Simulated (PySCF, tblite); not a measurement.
**C7H11NSi2: geometry, infrared bands and NMR shifts**

Wanted: the infrared bands and NMR shifts of C7H11NSi2 (`C=CCCC#C[SiH2][SiH2]C#N`), by calculation.

The runs use tblite 0.8.0 and PySCF 2.14.0, with density-fitted response routines of our own; the level of theory stands in each step. All values are computed, except where a source is named. Atoms count from 0, in the outputs and in this text.

## (1) The molecule as given

21 atoms, charge 0, multiplicity 1; geometry from: force field or distance geometry start.

Bonds of the start (Å): C0–C1 1.33, C1–C2 1.53, C2–C3 1.52, C3–C4 1.47, C4–C5 1.20, C5–Si6 1.87, Si6–Si7 2.30, Si7–C8 1.88, C8–N9 1.15, C0–H10 1.08, C0–H11 1.09, C1–H12 1.09, C2–H13 1.09, C2–H14 1.09, C3–H15 1.11, C3–H16 1.10, Si6–H17 1.49, Si6–H18 1.50, Si7–H19 1.49, Si7–H20 1.50.

## (2) Geometry optimisation with GFN2-xTB

The job: settings as JSON, then the geometry in Å.

```
{"job": {"kind": "relax", "xc": "GFN2-xTB", "basis": "xTB"}, "charge": 0, "multiplicity": 1}
C     -0.976700    -0.750900    -2.169100
C     -1.527500    -1.509000    -1.219500
C     -0.721100    -2.458900    -0.337500
C     -0.817300    -2.108300     1.142900
C     -0.125800    -0.857600     1.477800
C      0.433500     0.181100     1.687700
Si     1.307600     1.821900     1.921900
Si     0.991000     3.136400     0.066300
C      1.713500     2.193500    -1.384700
N      2.160400     1.624600    -2.284400
H      0.078300    -0.757000    -2.379000
H     -1.608500    -0.095000    -2.770000
H     -2.601900    -1.471900    -1.032300
H      0.324500    -2.482700    -0.660000
H     -1.132900    -3.456700    -0.492200
H     -0.361100    -2.928400     1.738200
H     -1.863800    -2.051800     1.470200
H      2.758600     1.596400     2.165300
H      0.763500     2.511500     3.134900
H      1.666500     4.451900     0.253200
H     -0.469700     3.427900    -0.133100
```

The run is started by

```
OMP_NUM_THREADS=1 python probes_run.py task.json out
```

One launch serves the whole session: the jobs run in the order shown.

Output:

```text
step      E/eV     max force
  0    -729.60007    1.508
  1    -729.59691    3.313
  2    -729.68070    0.931
  3    -729.68419    1.739
  4    -729.71265    0.647
  5    -729.72772    0.646
  6    -729.74307    0.431
  7    -729.75621    0.184
  8    -729.76111    0.172
  9    -729.76746    0.219
 10    -729.77173    0.170
 11    -729.77528    0.129
 12    -729.77824    0.118
 13    -729.78100    0.113
 14    -729.78291    0.106
 15    -729.78409    0.068
 16    -729.78489    0.068
 17    -729.78563    0.061
 18    -729.78632    0.071
 19    -729.78688    0.066
 20    -729.78734    0.053
 21    -729.78776    0.051
 22    -729.78809    0.033
 23    -729.78829    0.034
 24    -729.78845    0.031
 25    -729.78863    0.034
 26    -729.78884    0.032
 27    -729.78905    0.034
 28    -729.78921    0.030
 29    -729.78936    0.032
 30    -729.78954    0.045
 31    -729.78975    0.045
 32    -729.78997    0.031
 33    -729.79017    0.035
 34    -729.79040    0.034
 35    -729.79067    0.042
 36    -729.79095    0.043
 37    -729.79119    0.029
 38    -729.79140    0.035
 39    -729.79167    0.042
 40    -729.79208    0.056
 41    -729.79260    0.055
 42    -729.79308    0.049
 43    -729.79346    0.053
 44    -729.79384    0.058
 45    -729.79435    0.060
 46    -729.79497    0.060
 47    -729.79557    0.055
 48    -729.79605    0.051
 49    -729.79648    0.045
 50    -729.79693    0.048
 51    -729.79736    0.043
 52    -729.79771    0.037
 53    -729.79798    0.040
 54    -729.79822    0.039
 55    -729.79844    0.032
 56    -729.79861    0.029
 57    -729.79875    0.029
 58    -729.79890    0.029
 59    -729.79912    0.039
 60    -729.79940    0.049
 61    -729.79967    0.043
 62    -729.79985    0.025
 63    -729.79996    0.023
 64    -729.80004    0.018
 65    -729.80012    0.024
 66    -729.80022    0.024
 67    -729.80033    0.025
 68    -729.80043    0.022
 69    -729.80053    0.021
 70    -729.80060    0.018
 71    -729.80067    0.017
 72    -729.80074    0.017
 73    -729.80082    0.022
 74    -729.80092    0.025
 75    -729.80105    0.026
 76    -729.80120    0.027
 77    -729.80133    0.025
 78    -729.80142    0.023
 79    -729.80149    0.020
 80    -729.80156    0.025
 81    -729.80165    0.023
 82    -729.80174    0.029
 83    -729.80181    0.028
 84    -729.80189    0.022
 85    -729.80197    0.023
 86    -729.80203    0.014
 87    -729.80206    0.013
 88    -729.80209    0.011
 89    -729.80212    0.017
 90    -729.80216    0.016
 91    -729.80219    0.012
 92    -729.80221    0.013
 93    -729.80223    0.012
 94    -729.80226    0.018
 95    -729.80231    0.022
 96    -729.80236    0.017
 97    -729.80241    0.023
 98    -729.80246    0.026
 99    -729.80253    0.025
100    -729.80264    0.031
101    -729.80275    0.025
102    -729.80284    0.022
103    -729.80292    0.022
104    -729.80302    0.026
105    -729.80315    0.056
106    -729.80326    0.146
107    -729.80345    0.039
108    -729.80353    0.128
109    -729.80364    0.064
110    -729.80372    0.035
111    -729.80398    0.071
112    -729.80418    0.081
113    -729.80432    0.051
114    -729.80443    0.027
115    -729.80456    0.057
116    -729.80472    0.089
117    -729.80491    0.066
118    -729.80509    0.056
119    -729.80530    0.060
120    -729.80559    0.072
121    -729.80611    0.094
122    -729.80663    0.081
123    -729.80711    0.061
124    -729.80741    0.036
125    -729.80759    0.045
126    -729.80778    0.072
127    -729.80807    0.060
128    -729.80837    0.077
129    -729.80841    0.128
130    -729.80875    0.046
131    -729.80884    0.026
132    -729.80893    0.021
133    -729.80901    0.028
134    -729.80909    0.025
135    -729.80915    0.020
136    -729.80919    0.010
137    -729.80921    0.011
138    -729.80923    0.011
139    -729.80925    0.009
```

Step by step: (not every step is listed) (the energy doesn't fall at every step)

```csv
step,energy from step 0 (eV),largest force (eV/Å)
0,0.0000,1.5083
1,0.0032,3.3127
2,-0.0806,0.9309
3,-0.0841,1.7394
4,-0.1126,0.6470
5,-0.1277,0.6464
6,-0.1430,0.4309
7,-0.1561,0.1845
8,-0.1610,0.1725
20,-0.1873,0.0528
32,-0.1899,0.0312
44,-0.1938,0.0581
56,-0.1985,0.0285
68,-0.2004,0.0220
80,-0.2015,0.0248
92,-0.2021,0.0130
104,-0.2029,0.0263
116,-0.2047,0.0887
128,-0.2083,0.0774
134,-0.2090,0.0247
135,-0.2091,0.0205
136,-0.2091,0.0105
137,-0.2091,0.0108
138,-0.2092,0.0108
139,-0.2092,0.0085
```

Close pairs (by a distance rule), those that changed most:

```csv
bond,before (Å),after (Å),change (Å)
Si7–H20,1.503,1.467,-0.036
C5–Si6,1.874,1.841,-0.033
C1–C2,1.527,1.496,-0.031
Si6–H18,1.498,1.471,-0.026
Si6–Si7,2.296,2.318,+0.022
Si7–H19,1.491,1.469,-0.021
C3–C4,1.468,1.447,-0.021
Si6–H17,1.488,1.470,-0.019
```

The end geometry stands in the next job.

## (3) Harmonic vibrations with GFN2-xTB

The job: settings as JSON, then the geometry in Å.

```
{"job": {"kind": "ir", "xc": "GFN2-xTB", "basis": "xTB"}, "charge": 0, "multiplicity": 1}
C     -1.054182    -0.345814    -1.826627
C     -1.533189    -1.301727    -1.053840
C     -0.699426    -2.374156    -0.427372
C     -0.670717    -2.219505     1.104886
C     -0.082213    -0.946711     1.461502
C      0.412642     0.125653     1.705382
Si     1.136569     1.802798     1.930486
Si     0.952353     2.898905    -0.103305
C      1.869030     1.910745    -1.394279
N      2.437227     1.273173    -2.159383
H     -0.007168    -0.285693    -2.074396
H     -1.687502     0.414808    -2.251125
H     -2.589146    -1.335140    -0.813711
H      0.319746    -2.322478    -0.814277
H     -1.117422    -3.355060    -0.670406
H     -0.086033    -3.029782     1.550171
H     -1.688369    -2.269467     1.504390
H      2.525010     1.654486     2.389102
H      0.375434     2.495067     2.982184
H      1.579740     4.225245    -0.183291
H     -0.401305     3.001594    -0.659632
```

Output:

```text
mode    cm-1     km/mol
  1      11.7      1.65
  2      30.0      3.47
  3      45.5      0.49
  4      61.9      0.43
  5      80.3      1.21
  6      83.5      3.60
  7     127.0      3.11
  8     161.6      5.82
  9     228.7     11.35
 10     250.9      8.31
 11     295.4      0.88
 12     306.0      6.22
 13     319.2      0.17
 14     370.4     47.32
 15     417.2     43.55
 16     425.6      1.12
 17     442.4      3.82
 18     466.6      0.93
 19     555.6     25.60
 20     575.5      9.24
 21     588.5     27.25
 22     619.3    131.80
 23     650.4      4.22
 24     663.6    571.38
 25     695.6    134.14
 26     785.6    231.70
 27     804.9    174.33
 28     858.5      3.47
 29     896.3      7.15
 30     926.8      5.66
 31     950.1      3.28
 32    1023.8     23.44
 33    1034.8      4.97
 34    1077.5      0.55
 35    1118.3      1.68
 36    1176.6      1.78
 37    1194.5      1.25
 38    1284.2      1.70
 39    1305.4      0.23
 40    1323.1      1.75
 41    1417.2      1.43
 42    1442.2      1.83
 43    1471.0      1.57
 44    1721.3      7.89
 45    2179.9    400.64
 46    2196.9     85.00
 47    2205.1    470.88
 48    2229.6    348.79
 49    2313.2    167.13
 50    2342.0     55.83
 51    2940.2     21.21
 52    2953.5     12.36
 53    2958.7     79.35
 54    2995.6     25.19
 55    3043.9     50.40
 56    3102.1     12.79
 57    3127.2     43.61
```

The strongest bands and the atoms that carry them (share of the mass-weighted mode):

```csv
cm⁻¹,km/mol,atoms
664,571.4,"H18 28 %, Si7 19 %, H17 16 %, H19 12 %"
696,134.1,"H20 22 %, H17 18 %, H19 17 %, Si7 15 %"
786,231.7,"H20 32 %, H19 31 %, H17 16 %, H18 15 %"
805,174.3,"H18 33 %, H17 32 %, H19 15 %, H20 15 %"
2180,400.6,"H18 81 %, H17 14 %"
2205,470.9,H19 87 %
2230,348.8,H20 88 %
2313,167.1,"C4 52 %, C5 46 %"
```

## (4) Chemical shifts: PBE0/pcSseg-1

Settings changed since step 3:

```diff
@@ -1,2 +1,2 @@
-{"job": {"kind": "ir", "xc": "GFN2-xTB", "basis": "xTB"}, "charge": 0, "multiplicity": 1}
+{"job": {"kind": "nmr", "xc": "PBE0", "basis": "pcSseg-1"}, "charge": 0, "multiplicity": 1}
 C     -1.054182    -0.345814    -1.826627
```

Method: GIAO PBE0/pcSseg-1 NMR shielding, non-relativistic, gas phase.

Output:

```text
coarse grid: 18736 points
cycle   1  E = -906.1632860447  dE =  1.006e+00  |g| = 5.587e-01  |ddm| = 4.392e+00
cycle   2  E = -906.0560284394  dE =  1.073e-01  |g| = 8.775e-01  |ddm| = 1.412e+00
cycle   3  E = -906.2349303734  dE = -1.789e-01  |g| = 2.518e-01  |ddm| = 7.877e-01
cycle   4  E = -906.2484981239  dE = -1.357e-02  |g| = 4.542e-02  |ddm| = 1.878e-01
cycle   5  E = -906.2488532417  dE = -3.551e-04  |g| = 2.359e-02  |ddm| = 5.960e-02
cycle   6  E = -906.2489818363  dE = -1.286e-04  |g| = 8.401e-03  |ddm| = 2.293e-02
cycle   7  E = -906.2489991540  dE = -1.732e-05  |g| = 1.482e-03  |ddm| = 8.402e-03
cycle   8  E = -906.2489996851  dE = -5.311e-07  |g| = 3.625e-04  |ddm| = 1.715e-03
final grid: 172392 points
cycle   9  E = -906.3088281933  dE = -3.761e-05  |g| = 7.648e-03  |ddm| = 4.507e-02
cycle  10  E = -906.3088228023  dE =  5.391e-06  |g| = 8.901e-03  |ddm| = 1.674e-02
cycle  11  E = -906.3088422913  dE = -1.949e-05  |g| = 2.583e-03  |ddm| = 9.426e-03
cycle  12  E = -906.3088438797  dE = -1.588e-06  |g| = 3.751e-04  |ddm| = 1.882e-03
cycle  13  E = -906.3088439044  dE = -2.471e-08  |g| = 1.706e-04  |ddm| = 3.754e-04
cycle  14  E = -906.3088439109  dE = -6.501e-09  |g| = 4.920e-05  |ddm| = 1.441e-04
cycle  15  E = -906.3088439114  dE = -4.502e-10  |g| = 2.442e-05  |ddm| = 5.127e-05
converged SCF energy = -906.3088439114

GIAO shielding tensors (ppm)
atom      isotropic    diamagn.    paramagn.     s11        s22        s33       span
  0 C       58.743     259.793    -201.050    -56.092     73.557    158.766    214.858
  1 C       42.988     260.912    -217.924    -76.693     49.775    155.882    232.576
  2 C      148.651     252.092    -103.441    137.813    149.368    158.773     20.960
  3 C      163.798     255.122     -91.324    150.738    168.325    172.330     21.592
  4 C       62.374     274.154    -211.780    -41.313    -32.010    260.446    301.760
  5 C      109.483     265.486    -156.003     32.301     34.619    261.530    229.229
  6 Si     449.840     883.260    -433.420    438.506    444.142    466.872     28.366
  7 Si     451.213     880.808    -429.595    435.960    449.661    468.018     32.058
  8 C       62.820     266.176    -203.356    -51.002    -47.432    286.895    337.897
  9 N     -100.904     338.960    -439.864   -301.578   -298.140    297.007    598.585
 10 H       25.554      37.407     -11.853     20.739     26.572     29.350      8.611
 11 H       26.067      33.363      -7.296     22.577     26.656     28.968      6.391
 12 H       25.793      34.027      -8.233     23.149     26.547     27.683      4.533
 13 H       29.473      34.517      -5.045     27.082     27.974     33.362      6.280
 14 H       29.247      30.686      -1.439     25.048     27.163     35.528     10.480
 15 H       29.091      29.735      -0.644     23.895     27.541     35.836     11.942
 16 H       29.393      31.279      -1.886     24.801     27.786     35.591     10.791
 17 H       27.143      28.884      -1.741     23.628     25.075     32.727      9.099
 18 H       27.319      28.831      -1.512     23.499     25.389     33.067      9.568
 19 H       27.538      26.625       0.913     23.736     25.431     33.446      9.710
 20 H       27.443      30.896      -3.454     24.501     26.031     31.795      7.294
```

Run time: 64 s. Hardware: 1 thread of Arm Neoverse V1, shared host; peak memory 1.1 GiB.

The references, computed at this level on geometries of the same kind, shield at (ppm): ¹H TMS 31.72, ¹³C TMS 186.9, ²⁹Si TMS 349.2, ¹⁵N NH3 267.7. Their shielding less the atom's gives the shift. The references are single molecules in the gas phase, so shifts against H2O, NH3 or PH3 are not on the usual liquid scales. Atoms listed in one row are averaged.

```csv
atoms,environment,σ (ppm),δ (ppm),δ scaled to CDCl3
C1,alkene CH,43.0,143.9,138.6
C0,terminal =CH2 carbon,58.7,128.2,123.2
C4,alkyne carbon,62.4,124.6,119.6
C8,nitrile carbon,62.8,124.1,119.2
C5,alkyne carbon,109.5,77.4,73.7
C2,allylic sp3 CH2,148.7,38.3,35.4
C3,propargylic sp3 CH2,163.8,23.1,20.7
H10,hydrogen on a terminal =CH2 carbon,25.55,6.16,5.92
H12,hydrogen on an alkene CH,25.79,5.92,5.69
H11,hydrogen on a terminal =CH2 carbon,26.07,5.65,5.43
"H17, H18","hydrogen on a silicon bonded to C, Si",27.23,4.49,–
"H19, H20","hydrogen on a silicon bonded to C, Si",27.49,4.23,–
"H15, H16",hydrogen on a propargylic sp3 CH2,29.24,2.48,2.44
"H13, H14",hydrogen on an allylic sp3 CH2,29.36,2.36,2.33
Si6,"silicon bonded to C, Si, 2 H",449.8,-100.7,–
Si7,"silicon bonded to C, Si, 2 H",451.2,-102.1,–
N9,nitrile nitrogen,-100.9,368.6,–
```

The scaled column applies a straight-line fit of computed shieldings to shifts measured in CDCl3 (root-mean-square error 0.16 ppm for H, 1.9 ppm for C).

The run also stored atomic charges by several schemes (e):

```csv
atoms,Mulliken,IAO,Hirshfeld,ESP fit
C0,-0.15,-0.31,-0.10,-0.58
C1,-0.25,-0.14,-0.04,-0.05
C2,-0.18,-0.25,-0.06,-0.08
C3,-0.18,-0.27,-0.05,-0.13
C4,0.07,0.02,-0.01,0.04
C5,-0.46,-0.38,-0.19,-0.36
Si6,0.37,0.51,0.28,0.42
Si7,0.39,0.45,0.29,0.20
C8,-0.18,-0.14,-0.03,0.22
N9,-0.22,-0.20,-0.20,-0.41
```

Mayer bond orders: C0–C1 1.98, C1–C2 1.03, C2–C3 1.04, C3–C4 1.08, C4–C5 2.55, C5–Si6 1.00, Si6–Si7 0.89, Si7–C8 0.82, C8–N9 2.91.

## (5) Summary of results

| quantity | value |
| --- | --- |
| strongest single infrared mode (GFN2-xTB) | 664 cm⁻¹, 571 km/mol |
| zero-point energy (GFN2-xTB) | 92.7 kcal/mol |
| ¹³C shifts against TMS (PBE0/pcSseg-1) | 143.9, 128.2, 124.6, 124.1, 77.4, 38.3, 23.1 ppm |
| ¹H shifts against TMS (PBE0/pcSseg-1, means over atoms taken as alike) | 6.16, 5.92, 5.65, 4.49, 4.23, 2.48, 2.36 ppm |
| ²⁹Si shifts against TMS (PBE0/pcSseg-1) | -100.7, -102.1 ppm |
| ¹⁵N shifts against NH3 (PBE0/pcSseg-1) | 368.6 ppm |

What this shows: Over 139 steps the energy fell by 0.209 eV; of the bonded pairs, Si7–H20 changed most, 1.503 to 1.467 Å. All 57 modes are real, so the xTB geometry is a minimum. The strongest single mode, at 664 cm⁻¹, is spread over several atoms, H18, Si7, H17, H19 among them. GFN2-xTB is a fitted tight-binding method: band positions and strengths are rough. Its intensities can rank the bands wrongly. C1 (alkene CH) lies farthest downfield among carbon, at 143.9 ppm; an sp2 carbon of a C=C bond. At PBE0/pcSseg-1: The largest span, 599 ppm, is at N9, where the paramagnetic term is -440 ppm.
